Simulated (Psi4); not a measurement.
# CAM-B3LYP/cc-pVDZ run of CH2FNOSi (SMILES O=C=N[SiH2]F)

Aim: the vertical ionisation energy of CH2FNOSi at CAM-B3LYP/cc-pVDZ, from 2 runs. The job is set up through a QCSchema input.

The calculation is run with Psi4 1.11.

**1. Starting point**

CH2FNOSi: 7 atoms, total charge 0, spin state singlet. SMILES: `O=C=N[SiH2]F`. Geometry: relaxed at PBE0-D4/def2-TZVP. This is one conformer, not always the lowest.

Bond lengths: O1–C2 1.162 Å, C2–N3 1.195 Å, N3–Si4 1.694 Å, Si4–F5 1.591 Å, Si4–H6 1.475 Å, Si4–H7 1.475 Å. Angles: O1–C2–N3 178.4°, C2–N3–Si4 166.0°, N3–Si4–F5 109.2°, N3–Si4–H6 109.0°, N3–Si4–H7 109.0°, F5–Si4–H6 108.2°, F5–Si4–H7 108.2°, H6–Si4–H7 113.2°.

**2. Energy and forces at CAM-B3LYP/cc-pVDZ**

File input.json:

```json
{
  "schema_name": "qcschema_input",
  "schema_version": 1,
  "molecule": {
    "schema_name": "qcschema_molecule",
    "schema_version": 2,
    "symbols": ["O", "C", "N", "Si", "F", "H", "H"],
    "geometry": [-1.08432485, -5.49532357, -1.04312882, -0.57995695, -3.4334434, -0.48395886, -0.0359048, -1.33452459, 0.14380816, 0.40081091, 1.82982181, 0.35696926, -0.79406292, 3.15773235, -2.0616912, -0.92653272, 2.77846432, 2.61689274, 3.13562256, 2.36896067, 0.38493721],
    "molecular_charge": 0,
    "molecular_multiplicity": 1,
    "fix_symmetry": "c1"
  },
  "driver": "gradient",
  "model": {
    "method": "cam-b3lyp",
    "basis": "cc-pVDZ"
  },
  "keywords": {
    "puream": true,
    "e_convergence": 1e-09,
    "d_convergence": 1e-08,
    "scf_type": "pk",
    "dft_radial_points": 99,
    "dft_spherical_points": 590,
    "scf_properties": ["LOWDIN_CHARGES", "DIPOLE", "MAYER_INDICES"]
  }
}
```

Launch:

```console
psi4 --qcschema input.json -n 1 --memory 2200MB
```

stdout:

```text
Psi4 1.11 release

gradient() will perform analytic gradient computation.

   => Loading Basis Set <=

    Name: CC-PVDZ
    Role: ORBITAL
    Keyword: BASIS

         ---------------------------------------------------------
                                   SCF
                              RKS Reference
                        1 Threads,   2098 MiB Core
         ---------------------------------------------------------

  ==> Geometry <==

    Molecular point group: c1
    Full point group: C1

    Geometry (in Bohr), charge = 0, multiplicity = 1:

       Center              X                  Y                   Z               Mass
    ------------   -----------------  -----------------  -----------------  -----------------
         O           -0.793607866342    -5.150076966052    -0.530592786897    15.994914619570
         C           -0.289239966342    -3.088196796052     0.028577173103    12.000000000000
         N            0.254812183658    -0.989277986052     0.656344193103    14.003074004430
         SI           0.691527893658     2.175068413948     0.869505293103    27.976926534650
         F           -0.503345936342     3.502978953948    -1.549155166897    18.998403162730
         H           -0.635815736342     3.123710923948     3.129428773103     1.007825032230
         H            3.426339543658     2.714207273948     0.897473243103     1.007825032230

  Running in c1 symmetry.

  Rotational constants: A =      0.49466  B =      0.06305  C =      0.05708 [cm^-1]
  Rotational constants: A =  14829.59277  B =   1890.31498  C =   1711.29138 [MHz]
  Nuclear repulsion =  204.922898997471236

  Charge       = 0
  Multiplicity = 1
  Electrons    = 46
  Nalpha       = 23
  Nbeta        = 23

  ==> Algorithm <==

  SCF Algorithm Type is PK.
  DIIS enabled.
  MOM disabled.
  Fractional occupation disabled.
  Guess Type is SAD.
  Energy threshold   = 1.00e-09
  Density threshold  = 1.00e-08
  Integral threshold = 1.00e-12

  ==> Primary Basis <==

  Basis Set: CC-PVDZ
    Blend: CC-PVDZ
    Number of shells: 38
    Number of basis functions: 84
    Number of Cartesian functions: 89
    Spherical Harmonics?: true
    Max angular momentum: 2

  ==> DFT Potential <==

   => LibXC <=

    Version 7.1.2

   => Composite Functional: CAM-B3LYP <=

    CAM-B3LYP Hyb-GGA Exchange-Correlation Functional

    Deriv               =              1
    GGA                 =           TRUE
    Meta                =          FALSE

    Exchange Hybrid     =           TRUE
    MP2 Hybrid          =          FALSE

   => Exchange Functionals <=

    0.3500         Becke 88 [omega = 0.3300]
    0.4600   Short-range recipe for B88 functional - erf [omega = 0.3300]

   => Exact (HF) Exchange <=

    0.4600            HF,LR [omega = 0.3300]
    0.1900               HF

   => Correlation Functionals <=

    0.1900   Vosko, Wilk & Nusair (VWN5)
    0.8100   Lee, Yang & Parr

   => LibXC Density Thresholds  <==

    XC_HYB_GGA_XC_CAM_B3LYP:  1.00E-14

   => Molecular Quadrature <=

    Radial Scheme          =       TREUTLER
    Pruning Scheme         =           NONE
    Nuclear Scheme         =       TREUTLER

    Blocking Scheme        =         OCTREE
    BS radius alpha        =              1
    Pruning alpha          =              1
    Radial Points          =             99
    Spherical Points       =            590
    Total Points           =         389767
    Total Blocks           =           2835
    Max Points             =            256
    Max Functions          =             84
    Weights Tolerance      =       1.00E-15

  ==> Integral Setup <==

  Using in-core PK algorithm.
   Calculation information:
      Number of atoms:                   7
      Number of AO shells:              38
      Number of primitives:            148
      Number of atomic orbitals:        89
      Number of basis functions:        84

      Integral cutoff                 1.00e-12
      Number of threads:                 1

  Performing in-core PK
  Using 19122705 doubles for integral storage.
  We computed 244301 shell quartets total.
  Whereas there are 274911 unique shell quartets.

  Computing range-separated integrals for PK
  We computed 244301 wK shell quartets total.
  Whereas there are 274911 wK unique shell quartets.

  ==> DiskJK: Disk-Based J/K Matrices <==

    J tasked:                  Yes
    K tasked:                  Yes
    wK tasked:                 Yes
    Omega:               3.300E-01
    Memory [MiB]:              812
    Schwarz Cutoff:          1E-12

  Cached 100.0% of DFT collocation blocks in 0.744 [GiB].

  Minimum eigenvalue in the overlap matrix is 4.7129679755E-03.
  Reciprocal condition number of the overlap matrix is 1.2047076294E-03.
    Using symmetric orthogonalization.

  ==> Pre-Iterations <==

  SCF Guess: Superposition of Atomic Densities via on-the-fly atomic UHF (no occupation information).

   -------------------------
    Irrep   Nso     Nmo
   -------------------------
     A         84      84
   -------------------------
    Total      84      84
   -------------------------

  ==> Iterations <==

                        Total Energy        Delta E     RMS |[F,P]|

   @RKS iter SAD:  -557.92087165796158   -5.57921e+02   0.00000e+00
   @RKS iter   1:  -558.45451797872784   -5.33646e-01   8.29619e-03 ADIIS/DIIS
   @RKS iter   2:  -558.39991890981912    5.45991e-02   9.54298e-03 ADIIS/DIIS
   @RKS iter   3:  -558.63001766681100   -2.30099e-01   6.29631e-04 ADIIS/DIIS
   @RKS iter   4:  -558.63130275486230   -1.28509e-03   1.51974e-04 ADIIS/DIIS
   @RKS iter   5:  -558.63137502672680   -7.22719e-05   6.84638e-05 DIIS
   @RKS iter   6:  -558.63138594508587   -1.09184e-05   3.20903e-05 DIIS
   @RKS iter   7:  -558.63138889567642   -2.95059e-06   2.49685e-06 DIIS
   @RKS iter   8:  -558.63138891897211   -2.32957e-08   1.43429e-06 DIIS
   @RKS iter   9:  -558.63138892411689   -5.14478e-09   4.22283e-07 DIIS
   @RKS iter  10:  -558.63138892463883   -5.21936e-10   3.51056e-08 DIIS
   @RKS iter  11:  -558.63138892464588   -7.04858e-12   5.70734e-09 DIIS
  Energy and wave function converged.

  ==> Post-Iterations <==

   Electrons on quadrature grid:
      Ntotal   =   45.9999986604 ; deviation = -1.340e-06

    Orbital Energies [Eh]
    ---------------------

    Doubly Occupied:

       1A    -66.295956     2A    -24.771051     3A    -19.273510
       4A    -14.425987     5A    -10.422548     6A     -5.437167
       7A     -3.798890     8A     -3.796174     9A     -3.793719
      10A     -1.278940    11A     -1.203739    12A     -1.032424
      13A     -0.721387    14A     -0.596797    15A     -0.577405
      16A     -0.555289    17A     -0.553688    18A     -0.526378
      19A     -0.525564    20A     -0.479122    21A     -0.432349
      22A     -0.383410    23A     -0.367790

    Virtual:

      24A      0.043938    25A      0.081217    26A      0.089118
      27A      0.126830    28A      0.134495    29A      0.186948
      30A      0.217553    31A      0.288135    32A      0.289177
      33A      0.345447    34A      0.392688    35A      0.441519
      36A      0.464496    37A      0.470012    38A      0.471091
      39A      0.515094    40A      0.535632    41A      0.548246
      42A      0.695168    43A      0.795542    44A      0.838354
      45A      0.891919    46A      0.911165    47A      0.935024
      48A      0.937997    49A      1.109079    50A      1.110588
      51A      1.146970    52A      1.148801    53A      1.180936
      54A      1.259007    55A      1.276061    56A      1.326715
      57A      1.340086    58A      1.353877    59A      1.461847
      60A      1.473922    61A      1.523071    62A      1.561712
      63A      1.633902    64A      1.643985    65A      1.875044
      66A      1.889015    67A      1.996405    68A      2.049740
      69A      2.071389    70A      2.305222    71A      2.364270
      72A      2.391217    73A      2.691138    74A      2.691256
      75A      2.804799    76A      2.998867    77A      3.377645
      78A      3.379490    79A      3.547381    80A      3.644265
      81A      3.645754    82A      3.707787    83A      3.718818
      84A      3.921275

    Final Occupation by Irrep:
              A
    DOCC [    23 ]
    NA   [    23 ]
    NB   [    23 ]

  @RKS Final Energy:  -558.63138892464588

   => Energetics <=

    Nuclear Repulsion Energy =            204.9228989974712363
    One-Electron Energy =               -1177.3113233991482502
    Two-Electron Energy =                 453.4103710577726929
    DFT Exchange-Correlation Energy =     -39.6533355807416683
    Empirical Dispersion Energy =           0.0000000000000000
    VV10 Nonlocal Energy =                  0.0000000000000000
    Total Energy =                       -558.6313889246459894

Computation Completed

Properties will be evaluated at   0.000000,   0.000000,   0.000000 [a0]

Properties computed using the SCF density matrix

 Multipole Moments:

 ------------------------------------------------------------------------------------
     Multipole            Electronic (a.u.)      Nuclear  (a.u.)        Total (a.u.)
 ------------------------------------------------------------------------------------

 L = 1.  Multiply by 2.5417464519 to convert [e a0] to [Debye]
 Dipole X            :         -1.3452969            1.6411834            0.2958865
 Dipole Y            :         -0.7984028            1.1609442            0.3625414
 Dipole Z            :         -2.3053071            2.7787097            0.4734027
 Magnitude           :                                                    0.6656539

 ------------------------------------------------------------------------------------
  Lowdin Charges: (a.u.)
   Center  Symbol    Alpha    Beta     Spin     Total
       1     O     3.96364  3.96364  0.00000  0.07271
       2     C     3.04553  3.04553  0.00000 -0.09106
       3     N     3.54168  3.54168  0.00000 -0.08337
       4    SI     6.81535  6.81535  0.00000  0.36930
       5     F     4.55478  4.55478  0.00000 -0.10955
       6     H     0.53950  0.53950  0.00000 -0.07900
       7     H     0.53951  0.53951  0.00000 -0.07903

  Total alpha = 23.00000, Total beta = 23.00000, Total charge = -0.00000

  Mayer Bond Indices:

  Irrep: 1 Size: 7 x 7

                 1                   2                   3                   4                   5

    1     0.00000000000000     2.27111362119067     0.23273583363042     0.03644748822172     0.00291913411452
    2     2.27111362119067     0.00000000000000     1.97997847267421     0.06003846572388     0.00500942103360
    3     0.23273583363042     1.97997847267421     0.00000000000000     1.09944719781313     0.00739128210170
    4     0.03644748822172     0.06003846572388     1.09944719781313     0.00000000000000     1.14441644452009
    5     0.00291913411452     0.00500942103360     0.00739128210170     1.14441644452009     0.00000000000000
    6     0.00371993101330     0.00757308247345    -0.00026066230579     0.92248422649973     0.00797532454581
    7     0.00378479567033     0.00760626323691    -0.00029094340704     0.92241640610530     0.00797455412762

                 6                   7

    1     0.00371993101330     0.00378479567033
    2     0.00757308247345     0.00760626323691
    3    -0.00026066230579    -0.00029094340704
    4     0.92248422649973     0.92241640610530
    5     0.00797532454581     0.00797455412762
    6     0.00000000000000     0.00714053346808
    7     0.00714053346808     0.00000000000000

  Atomic Valences:

 #  #
 Irrep: 1
      1:    2.550720803840961
      2:    4.331319326332720
      3:    3.319001180506628
      4:    4.185250228883843
      5:    1.175686160443346
      6:    0.948632435694584
      7:    0.948631609201206

	total time  =         14 seconds =       0.23 minutes

         ------------------------------------------------------------
                                   SCF GRAD
         ------------------------------------------------------------

  ==> Geometry <==

    Molecular point group: c1
    Full point group: C1

    Geometry (in Bohr), charge = 0, multiplicity = 1:

       Center              X                  Y                   Z               Mass
    ------------   -----------------  -----------------  -----------------  -----------------
         O           -0.793607866342    -5.150076966052    -0.530592786897    15.994914619570
         C           -0.289239966342    -3.088196796052     0.028577173103    12.000000000000
         N            0.254812183658    -0.989277986052     0.656344193103    14.003074004430
         SI           0.691527893658     2.175068413948     0.869505293103    27.976926534650
         F           -0.503345936342     3.502978953948    -1.549155166897    18.998403162730
         H           -0.635815736342     3.123710923948     3.129428773103     1.007825032230
         H            3.426339543658     2.714207273948     0.897473243103     1.007825032230

  Nuclear repulsion =  204.922898997471236

  ==> Basis Set <==

  Basis Set: CC-PVDZ
    Blend: CC-PVDZ
    Number of shells: 38
    Number of basis functions: 84
    Number of Cartesian functions: 89
    Spherical Harmonics?: true
    Max angular momentum: 2

  ==> DirectJKGrad: Integral-Direct SCF Gradients <==

    Gradient:                    1
    J tasked:                  Yes
    K tasked:                  Yes
    wK tasked:                 Yes
    Omega:               3.300E-01
    Integrals threads:           1
    Schwarz Cutoff:          1E-12

  ==> DFT Potential <==

   => LibXC <=

    Version 7.1.2

   => Composite Functional: CAM-B3LYP <=

    CAM-B3LYP Hyb-GGA Exchange-Correlation Functional

    Deriv               =              1
    GGA                 =           TRUE
    Meta                =          FALSE

    Exchange Hybrid     =           TRUE
    MP2 Hybrid          =          FALSE

   => Exchange Functionals <=

    0.3500         Becke 88 [omega = 0.3300]
    0.4600   Short-range recipe for B88 functional - erf [omega = 0.3300]

   => Exact (HF) Exchange <=

    0.4600            HF,LR [omega = 0.3300]
    0.1900               HF

   => Correlation Functionals <=

    0.1900   Vosko, Wilk & Nusair (VWN5)
    0.8100   Lee, Yang & Parr

   => LibXC Density Thresholds  <==

    XC_HYB_GGA_XC_CAM_B3LYP:  1.00E-14

   => Molecular Quadrature <=

    Radial Scheme          =       TREUTLER
    Pruning Scheme         =           NONE
    Nuclear Scheme         =       TREUTLER

    Blocking Scheme        =         OCTREE
    BS radius alpha        =              1
    Pruning alpha          =              1
    Radial Points          =             99
    Spherical Points       =            590
    Total Points           =         389767
    Total Blocks           =           2835
    Max Points             =            256
    Max Functions          =             84
    Weights Tolerance      =       1.00E-15

  -Total Gradient:
     Atom            X                  Y                   Z
    ------   -----------------  -----------------  -----------------
       1        0.002692267586     0.011355343091     0.002919600973
       2        0.000682216732     0.001922137598     0.000922056866
       3       -0.001242882752     0.000845355691    -0.002561431294
       4       -0.014217209154     0.002542027137    -0.026255080033
       5        0.013357618824    -0.014876343264     0.027039476835
       6        0.001429329078    -0.001103757274    -0.002208233321
       7       -0.002728735631    -0.000677858566     0.000094923670

	total time  =         18 seconds =       0.30 minutes

    Psi4 run time: 0:00:31.85
```

The result, in JSON:

```text
{
 "driver": "gradient",
 "model": {
  "method": "cam-b3lyp",
  "basis": "cc-pVDZ"
 },
 "success": true,
 "return_result": [0.0026922675860396594, 0.011355343091369652, 0.002919600973094988, 0.0006822167317082212, 0.0019221375981431643, 0.0009220568663622433, -0.001242882751591859, 0.0008453556911244831, -0.0025614312938180284, -0.014217209154081693, 0.002542027137435718, -0.026255080033203093, 0.013357618823733458, -0.014876343264305647, 0.027039476834599674, 0.0014293290784307272, -0.0011037572738624643, -0.002208233320818348, -0.0027287356305161353, -0.0006778585664612251, 9.492367030793092e-05],
 "properties": {
  "calcinfo_nbasis": 84,
  "calcinfo_nmo": 84,
  "calcinfo_nalpha": 23,
  "calcinfo_nbeta": 23,
  "calcinfo_natom": 7,
  "nuclear_repulsion_energy": 204.92289899747124,
  "return_energy": -558.6313889246459,
  "return_gradient": [0.0026922675860396594, 0.011355343091369652, 0.002919600973094988, 0.0006822167317082212, 0.0019221375981431643, 0.0009220568663622433, -0.001242882751591859, 0.0008453556911244831, -0.0025614312938180284, -0.014217209154081693, 0.002542027137435718, -0.026255080033203093, 0.013357618823733458, -0.014876343264305647, 0.027039476834599674, 0.0014293290784307272, -0.0011037572738624643, -0.002208233320818348, -0.0027287356305161353, -0.0006778585664612251, 9.492367030793092e-05],
  "scf_one_electron_energy": -1177.3113233991483,
  "scf_two_electron_energy": 453.4103710577727,
  "scf_xc_energy": -39.65333558074167,
  "scf_dipole_moment": [0.2958865365985217, 0.36254137670683884, 0.47340265964481665],
  "scf_total_energy": -558.6313889246459,
  "scf_total_gradient": [0.0026922675860396594, 0.011355343091369652, 0.002919600973094988, 0.0006822167317082212, 0.0019221375981431643, 0.0009220568663622433, -0.001242882751591859, 0.0008453556911244831, -0.0025614312938180284, -0.014217209154081693, 0.002542027137435718, -0.026255080033203093, 0.013357618823733458, -0.014876343264305647, 0.027039476834599674, 0.0014293290784307272, -0.0011037572738624643, -0.002208233320818348, -0.0027287356305161353, -0.0006778585664612251, 9.492367030793092e-05],
  "scf_iterations": 11
 }
}
```

Run time: 33 s. Hardware: 1 thread of Intel Xeon 6975P-C (Granite Rapids), shared host; peak memory 1.2 GiB.

[end of part 1 of 2]
